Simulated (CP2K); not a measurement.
**CdNH3O (SMILES [NH2][Cd][OH]), step by step**

Wanted: a structure relaxation (GFN1-xTB), then a structure relaxation, then a band of images between two shapes (GFN1-xTB) of CdNH3O. 

The calculation is run with CP2K 2026.2.

4 further runs of the same task are left out: 2 that didn't finish, 2 set aside as unsound or not needed.

### Step 1. Starting point

CdNH3O has 6 atoms, charge 0, and is taken as a singlet. As SMILES, `[NH2][Cd][OH]`. The shape comes from GFN2-xTB, which is rough for such elements, and wasn't checked as a minimum. The run starts from this shape.

Bond lengths: N1–Cd2 2.043 Å, Cd2–O3 1.957 Å, N1–H4 1.024 Å, N1–H5 1.024 Å, O3–H6 0.964 Å. Angles: N1–Cd2–O3 109.1°, Cd2–N1–H4 103.4°, Cd2–N1–H5 103.2°, Cd2–O3–H6 104.6°, H4–N1–H5 105.4°.

### Step 2. A structure relaxation at GFN1-xTB (run 1)

File calc.inp:

```
&GLOBAL
  PROJECT_NAME calc
  RUN_TYPE GEO_OPT
  PRINT_LEVEL LOW
&END GLOBAL

&FORCE_EVAL
  METHOD Quickstep
  &DFT
    &QS
      METHOD XTB
      EPS_DEFAULT 1.0E-10
      &XTB
        GFN_TYPE 1
        CHECK_ATOMIC_CHARGES F
      &END XTB
    &END QS
    &POISSON
      PERIODIC NONE
      POISSON_SOLVER ANALYTIC
    &END POISSON
    &SCF
      SCF_GUESS ATOMIC
      EPS_SCF 1.0E-06
      MAX_SCF 100
      ADDED_MOS 2
      &DIAGONALIZATION
        ALGORITHM STANDARD
      &END DIAGONALIZATION
      &MIXING
        METHOD DIRECT_P_MIXING
        ALPHA 0.4
      &END MIXING
      &SMEAR ON
        METHOD FERMI_DIRAC
        ELECTRONIC_TEMPERATURE [K] 300
      &END SMEAR
    &END SCF
    &PRINT
      &MOMENTS
        PERIODIC F
        REFERENCE COM
        MAX_MOMENT 1
      &END MOMENTS
      &MULLIKEN OFF
      &END MULLIKEN
      &HIRSHFELD OFF
      &END HIRSHFELD
    &END PRINT
  &END DFT
  &SUBSYS
    &CELL
      ABC 15 14.2 14.4
      PERIODIC NONE
    &END CELL
    &COORD
      N     -0.938310     0.126480    -0.976910
      Cd     0.608050    -1.114180    -0.483300
      O      1.426090    -0.488280     1.180420
      H     -0.503000     1.053550    -0.991790
      H     -1.525700     0.114880    -0.137680
      H      0.932870     0.307550     1.409260
    &END COORD
    &TOPOLOGY
      &CENTER_COORDINATES
      &END CENTER_COORDINATES
    &END TOPOLOGY
  &END SUBSYS
&END FORCE_EVAL

&MOTION
  &GEO_OPT
    OPTIMIZER BFGS
    MAX_ITER 100
    MAX_FORCE 4.5E-04
    RMS_FORCE 3.0E-04
  &END GEO_OPT
  &PRINT
    &TRAJECTORY
      &EACH
        GEO_OPT 1
      &END EACH
    &END TRAJECTORY
    &FORCES ON
      &EACH
        GEO_OPT 1
      &END EACH
    &END FORCES
    &RESTART OFF
    &END RESTART
    &RESTART_HISTORY OFF
    &END RESTART_HISTORY
  &END PRINT
&END MOTION
```

Command:

```bash
$ OMP_NUM_THREADS=1 cp2k.psmp -i calc.inp > calc.out 2>&1
```

Log:

```text
CP2K| version string:                                       CP2K version 2026.2
[...]
 GLOBAL| Method name                                                        CP2K
[...]
 GLOBAL| Run type                                                        GEO_OPT
[...]
                             - Atoms:                                          6
[...]
                             - Spherical basis functions:                     18
[...]
 Number of electrons:                                                         16
[...]
     1 P_Mix/Diag. 0.40E+00    0.0     1.75227691        -9.9937395645 -9.99E+00
[...]
  *** SCF run converged in    15 steps ***
[...]
 ENERGY| Total FORCE_EVAL ( QS ) energy [hartree]            -10.287705429010995
[...]
 OPT| Step number                                                              0
[...]
 OPT| Total energy [hartree]                                      -10.2877054290
[...]
 OPT| Step number                                                              7
[...]
 OPT| Total energy [hartree]                                      -10.2894755584
[...]
 OPT| Step number                                                              8
[...]
 OPT| Total energy [hartree]                                      -10.2894762206
[...]
 ***                    GEOMETRY OPTIMIZATION COMPLETED                      ***
[...]
     7 DIIS/Diag.  0.26E-07    0.0     0.00000001       -10.2894762206 -1.18E-11
  *** SCF run converged in     7 steps ***
[...]
  Fermi energy:                                                -0.31631546006745
[...]
 TB_DIPOLE| Moment [Debye]         -1.19564977      -0.21182720      -1.70449529
 TB_DIPOLE| Derivative [a.u.]       0.00000000       0.00000000       0.00000000
 ENERGY| Total FORCE_EVAL ( QS ) energy [hartree]            -10.289476220557592
[...]
```

Run time: 1 s. Hardware: 1 thread of Intel Xeon 6975P-C (Granite Rapids), shared host; peak memory 0.19 GiB.

The path in brief:

```csv
step,energy from the first frame kept (eV),largest force (eV/Å)
1,0.0000,0.2778
2,-0.0079,0.1314
3,-0.0088,0.0788
4,-0.0091,0.0365
5,-0.0093,0.0315
6,-0.0094,0.0203
7,-0.0095,0.0122
8,-0.0095,0.0088
9,-0.0095,0.0088
```

After the run. Bond lengths: N1–Cd2 2.053 Å, Cd2–O3 2.003 Å, N1–H4 1.017 Å, N1–H5 1.017 Å, O3–H6 0.962 Å. Angles: N1–Cd2–O3 112.0°, Cd2–N1–H4 96.4°, Cd2–N1–H5 96.4°, Cd2–O3–H6 100.1°, H4–N1–H5 104.6°.

### Step 3. A geometry optimisation at GFN1-xTB (run 2)

File qs.inp:

```
&GLOBAL
   PROJECT qs
   RUN_TYPE GEO_OPT
   PRINT_LEVEL LOW
&END GLOBAL
&FORCE_EVAL
   METHOD Quickstep
   &DFT
      CHARGE 0
      MULTIPLICITY 1
      &QS
         METHOD XTB
         EPS_DEFAULT 1.0E-10
         &XTB
            GFN_TYPE 1
            CHECK_ATOMIC_CHARGES F
         &END XTB
      &END QS
      &POISSON
         PERIODIC NONE
         POISSON_SOLVER ANALYTIC
      &END POISSON
      &SCF
         SCF_GUESS ATOMIC
         EPS_SCF 1.0E-06
         MAX_SCF 100
         ADDED_MOS 2
         &DIAGONALIZATION
            ALGORITHM STANDARD
         &END DIAGONALIZATION
         &MIXING
            METHOD DIRECT_P_MIXING
            ALPHA 0.4
         &END MIXING
         &SMEAR ON
            METHOD FERMI_DIRAC
            ELECTRONIC_TEMPERATURE [K] 300
         &END SMEAR
      &END SCF
      &PRINT
         &MOMENTS
            PERIODIC F
            REFERENCE COM
            MAX_MOMENT 1
         &END MOMENTS
         &MULLIKEN OFF
         &END MULLIKEN
         &HIRSHFELD OFF
         &END HIRSHFELD
      &END PRINT
   &END DFT
   &SUBSYS
      &CELL
         ABC [angstrom] 14.7 14.1 15.3
         PERIODIC NONE
      &END CELL
      &COORD
         N     -0.938310     0.126480    -0.976910
         Cd     0.608050    -1.114180    -0.483300
         O      1.426090    -0.488280     1.180420
         H     -1.238982    -0.221935    -1.891994
         H     -0.472245     1.019137    -1.165100
         H      0.932870     0.307550     1.409260
      &END COORD
      &TOPOLOGY
         &CENTER_COORDINATES
         &END CENTER_COORDINATES
      &END TOPOLOGY
   &END SUBSYS
&END FORCE_EVAL
&MOTION
   &GEO_OPT
      OPTIMIZER BFGS
      MAX_ITER 100
      MAX_FORCE 4.5E-04
      RMS_FORCE 3.0E-04
   &END GEO_OPT
   &PRINT
      &TRAJECTORY
         &EACH
            GEO_OPT 1
         &END EACH
      &END TRAJECTORY
      &FORCES ON
         &EACH
            GEO_OPT 1
         &END EACH
      &END FORCES
      &RESTART OFF
      &END RESTART
      &RESTART_HISTORY OFF
      &END RESTART_HISTORY
   &END PRINT
&END MOTION
```

Command:

```bash
$ OMP_NUM_THREADS=1 cp2k.psmp qs.inp > qs.out
```

Log:

```text
CP2K| version string:                                       CP2K version 2026.2
[...]
 GLOBAL| Method name                                                        CP2K
[...]
 GLOBAL| Run type                                                        GEO_OPT
[...]
                             - Atoms:                                          6
[...]
                             - Spherical basis functions:                     18
[...]
 Number of electrons:                                                         16
[...]
     1 P_Mix/Diag. 0.40E+00    0.0     1.75197921        -9.9960132584 -1.00E+01
[...]
  *** SCF run converged in    16 steps ***
[...]
 ENERGY| Total FORCE_EVAL ( QS ) energy [hartree]            -10.290689489783166
[...]
 OPT| Step number                                                              0
[...]
 OPT| Total energy [hartree]                                      -10.2906894898
[...]
 OPT| Step number                                                             61
[...]
 OPT| Total energy [hartree]                                      -10.2934496232
[...]
 OPT| Step number                                                             62
[...]
 OPT| Total energy [hartree]                                      -10.2934496439
[...]
 ***                    GEOMETRY OPTIMIZATION COMPLETED                      ***
[...]
     7 DIIS/Diag.  0.16E-07    0.0     7.9177E-09       -10.2934496439 -1.94E-10
  *** SCF run converged in     7 steps ***
[...]
  Fermi energy:                                                -0.30386305308989
[...]
 TB_DIPOLE| Moment [Debye]         -1.26811799       0.23916406      -2.75526471
 TB_DIPOLE| Derivative [a.u.]       0.00000000       0.00000000       0.00000000
 ENERGY| Total FORCE_EVAL ( QS ) energy [hartree]            -10.293449643931766
[...]
```

Wall time 1.8 s (1 thread of Intel Xeon 6975P-C (Granite Rapids), shared host); peak memory 0.19 GiB.

The path in brief:

```
step  energy from the first frame kept (eV)  largest force (eV/Å)
   1                                 0.0000                0.2550
   4                                -0.0173                0.1137
   7                                -0.0248                0.1560
  10                                -0.0283                0.0655
  13                                -0.0311                0.1203
  16                                -0.0341                0.0986
  19                                -0.0367                0.1686
  22                                -0.0384                0.1159
  25                                -0.0404                0.0596
  28                                -0.0428                0.0482
  31                                -0.0447                0.0858
  34                                -0.0459                0.0466
  37                                -0.0470                0.1698
  40                                -0.0482                0.0416
  43                                -0.0484                0.0152
  46                                -0.0486                0.0291
  49                                -0.0487                0.0147
  52                                -0.0489                0.0190
  55                                -0.0490                0.0214
  58                                -0.0491                0.0176
  61                                -0.0491                0.0044
  63                                -0.0491                0.0022
```

After the run. Bond lengths: N1–Cd2 2.052 Å, Cd2–O3 1.985 Å, N1–H4 1.014 Å, N1–H5 1.014 Å, O3–H6 0.962 Å. Angles: N1–Cd2–O3 139.5°, Cd2–N1–H4 106.1°, Cd2–N1–H5 106.1°, Cd2–O3–H6 103.8°, H4–N1–H5 105.2°.

### Step 4. A band of images between two shapes at GFN1-xTB (band type D-NEB, end cart set, images 5, spring 0.02 Eh/bohr^2) (run 3)

File start.xyz:

```xyz
6

N      6.749722     7.225578     6.010888
Cd     8.310131     6.001485     6.540085
O      9.188262     6.599139     8.238302
H      7.269236     8.098515     6.056873
H      6.257972     7.173562     6.899398
H      8.666474     7.384032     8.431264
```

File end.xyz:

```xyz
6

N      6.467742     7.398271     6.727235
Cd     8.187022     6.605268     7.517254
O      9.087796     6.401315     9.274702
H      6.011738     6.640860     6.230973
H      6.763370     8.048207     6.007506
H      8.481771     6.820383     9.892494
```

File qs.inp:

```
&global
  project qs
  run_type BAND
  print_level LOW
&end global

&force_eval
  method QS
  &dft
    ! Quickstep
    &qs
      method XTB
      eps_default 1.0E-10
      &xtb
        gfn_type 1
        check_atomic_charges F
      &end xtb
    &end qs
    ! isolated system
    &poisson
      periodic NONE
      poisson_solver ANALYTIC
    &end poisson
    ! self-consistent field
    &scf
      scf_guess ATOMIC
      eps_scf 1.0E-06
      max_scf 100
      added_mos 2
      &diagonalization
        algorithm STANDARD
      &end diagonalization
      &mixing
        method DIRECT_P_MIXING
        alpha 0.4
      &end mixing
      &smear ON
        method FERMI_DIRAC
        electronic_temperature [K] 300
      &end smear
    &end scf
    &print
      &mulliken OFF
      &end mulliken
      &hirshfeld OFF
      &end hirshfeld
    &end print
  &end dft
  &subsys
    ! box in angstrom
    &cell
      abc 15.2 14.1 15.9
      periodic NONE
    &end cell
    &topology
      coord_file_name start.xyz
      coord_file_format XYZ
    &end topology
  &end subsys
&end force_eval

&motion
  &band
    band_type D-NEB
    number_of_replica 5
    k_spring 0.02
    rotate_frames T
    align_frames T
    &convergence_control
      max_force 0.001
      rms_force 0.0007
      max_dr 0.005
      rms_dr 0.003
    &end convergence_control
    &optimize_band
      opt_type DIIS
      &diis
        max_steps 100
        n_diis 3
        no_ls T
        stepsize 1.0
        max_stepsize 2.0
      &end diis
    &end optimize_band
    &replica
      coord_file_name start.xyz
    &end replica
    &replica
      coord_file_name end.xyz
    &end replica
    &program_run_info
      initial_configuration_info T
    &end program_run_info
    &convergence_info ON
    &end convergence_info
  &end band
  &print
    &restart OFF
    &end restart
    &restart_history OFF
    &end restart_history
  &end print
&end motion
```

Command:

```bash
$ OMP_NUM_THREADS=1 cp2k.psmp -i qs.inp -o qs.out
```

Log:

```text
CP2K| version string:                                       CP2K version 2026.2
 CP2K| Input file name                                                    qs.inp

[... 127 lines left out ...]
 NEB| Interpolating Nr. 1 missing Replica; next between Replica Nr. 1 and 2.

 NEB|***************************************************************************
 NEB| Geometry for Replica Nr. 5 in Angstrom
 NEB|          N         6.733237092    7.183002986    5.944720062
 NEB|         Cd         8.302548331    6.023789127    6.555397267
 NEB|          O         9.258097781    6.511086217    8.224844616
 NEB|          H         6.940343609    7.663500675    5.955152472
 NEB|          H         6.434896739    7.199712428    6.374105291
 NEB|          H         8.784653913    7.294749104    8.483676801
 NEB|***************************************************************************
```

Wall time 1.2 s (1 thread of Intel Xeon 6975P-C (Granite Rapids), shared host); peak memory 0.2 GiB.

The program broke off before the end.

### Step 5. Outcome

| quantity | value |
| --- | --- |
| run 1, GFN1-xTB: total energy at the end | -10.28948 Eh |
| run 1, GFN1-xTB: dipole moment (from atomic charges alone) | 2.09 D |
| run 1, GFN1-xTB: dispersion energy | -3.43 kJ/mol |
| run 2, GFN1-xTB: total energy at the end | -10.29345 Eh |
| run 2, GFN1-xTB: dipole moment (from atomic charges alone) | 3.04 D |
| run 2, GFN1-xTB: dispersion energy | -3.12 kJ/mol |
| run 3, GFN1-xTB | no result (stopped) |

In words: The dipole (run 1, GFN1-xTB) comes from point charges on the atoms alone, without atomic dipoles, so it is partial. The optimisation (run 1, GFN1-xTB) took 8 steps and changed the energy by -0.048 eV. The dipole (run 2, GFN1-xTB) comes from point charges on the atoms alone, without atomic dipoles, so it is partial. The optimisation (run 2, GFN1-xTB) took 62 steps and changed the energy by -0.075 eV. 1 of the 3 runs did not end normally.
